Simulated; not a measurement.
# Mo4Ru: what a guessed cell relaxes into, part 4 of 4

Where does this trial cell of Mo4Ru go when cell and atoms are let free?

DFT PBE, scalar-relativistic, plane waves, PAW. The steps go on from the part before.

## 6. Variant: dispersion d3bj

The input, input.yaml:

```yaml
crystal:
  lattice:
    - [4.5305282772, 0.0, 0.0]
    - [0.0, 4.5305282772, 0.0]
    - [0.0, 0.0, 4.5305282772]
  atoms:
    - { symbol: Mo, position: [0.6942177387, 0.6942177387, 0.6942177387] }
    - { symbol: Mo, position: [0.3057822613, 0.3057822613, 0.6942177387] }
    - { symbol: Mo, position: [0.3057822613, 0.6942177387, 0.3057822613] }
    - { symbol: Mo, position: [0.6942177387, 0.3057822613, 0.3057822613] }
    - { symbol: Ru, position: [0.0, 0.0, 0.0] }
basis:
  ecutwfc: 420
kpoints:
  mp_grid: { grid: [8, 8, 8] }
hamiltonian:
  xc: pbe
  dispersion: d3bj
scf:
  occupations: { method: gaussian, width: 0.1 }
output:
  forces: true
  eigenvalues: true
  stress: true
```

Run with:

```sh
> dft run input.yaml --threads 1 --pin off --max-ram 2560MiB --backend cpu --events-out ev --progress --plain --runs-dir out
```

What it wrote, cut to the lines that bear on the results:

```text
Warning: RAYON_NUM_THREADS=1 ignored (pool sized by the plan → 1); use --threads N
[...]
Pseudopotentials: kind: paw
Pseudopotential: Mo, paw, valence charge 14, recommended cutoff 420 eV (normal), Mo.paw
Pseudopotential: Ru, paw, valence charge 16, recommended cutoff 420 eV (normal), Ru.paw
Functional definition: PBE
[...]
Crystal: 5 atoms, lattice volume = 92.992 Å³
Basis set: ecut = 420 eV, 1839 PW (Γ), exchange–correlation on 64×64×64 points (8 copies of the dense FFT grid, shifted against one another)
[...]
WARN: dispersion: an atom stands within reach of a switch of its C6 between two reference coordination numbers of its element: through that C6 alone, e_disp changes by 0.025 eV or more while the distances to its neighbours run over a stretch of 0.05 Å that contains this geometry (sites [...]
Entropy (-TS):   -0.028085 eV (-5.617 meV/atom)
Fermi energy:    16.814252 eV
[...]
--- Forces (eV/Å), atoms counted from 1 ---
  atom   1  Mo    -0.00604594    -0.00604594    -0.00604594
  atom   2  Mo     0.00604594     0.00604594    -0.00604594
  atom   3  Mo     0.00604594    -0.00604594     0.00604594
  atom   4  Mo    -0.00604594     0.00604594     0.00604594
  atom   5  Ru     0.00000000    -0.00000000     0.00000000
[...]
--- Stress (GPa, compression-positive) ---
       -5.481353       0.000000      -0.000000
        0.000000      -5.481353       0.000000
        0.000000       0.000000      -5.481353
  P = ⅓ Tr σ = -5.4814 GPa (-54.814 kbar)
--- Band table (eV; the first three rows and the last of 35) ---
[...]
```

Run time: 28 s. Hardware: 1 thread of Intel Xeon at 2.50GHz (Skylake/Cascade Lake), shared host; peak memory 0.41 GiB.

| run | ending | energy change | pressure (GPa) | gap (eV) | force (eV/Å) | cycles | time |
| --- | --- | --- | --- | --- | --- | --- | --- |
| step 5 | converged | 0 | 0.0 | 0.00 | 0.00 | - | 2 min |
| variant | converged | -624.5 meV/atom (offset of the dispersion model) | -5.5 | 0.00 | 0.01 | 7 | 28 s |

Changing the dispersion term moves the energy by -624.5 meV/atom, and the pressure goes from 0.0 to -5.5 GPa. The dispersion term adds attraction between atoms and pulls the pressure down.

## 7. Outcome

This closing draws on all 4 parts. Changes of volume or cell count from the first structure of part 1.

```
                              quantity                                                                      value
symmetry at the end (tolerance 0.05 Å)                                                space group P-43m (No. 215)
                     conventional cell  a = 4.531 Å, b = 4.531 Å, c = 4.531 Å, α = 90.00°, β = 90.00°, γ = 90.00°
                                volume                                                              18.60 Å³/atom
              energy over the elements                                                              +1.19 eV/atom
                       gap on the mesh                                                               none (metal)
```

The space group P-43m (No. 215) is kept, and the volume per atom shrinks by 6.1 % from the first guess. The formation energy is positive, so the separate elements lie lower. No finished test with a distortion of lower symmetry is shown, so the end may be a saddle point. Other magnetic orders were not searched.
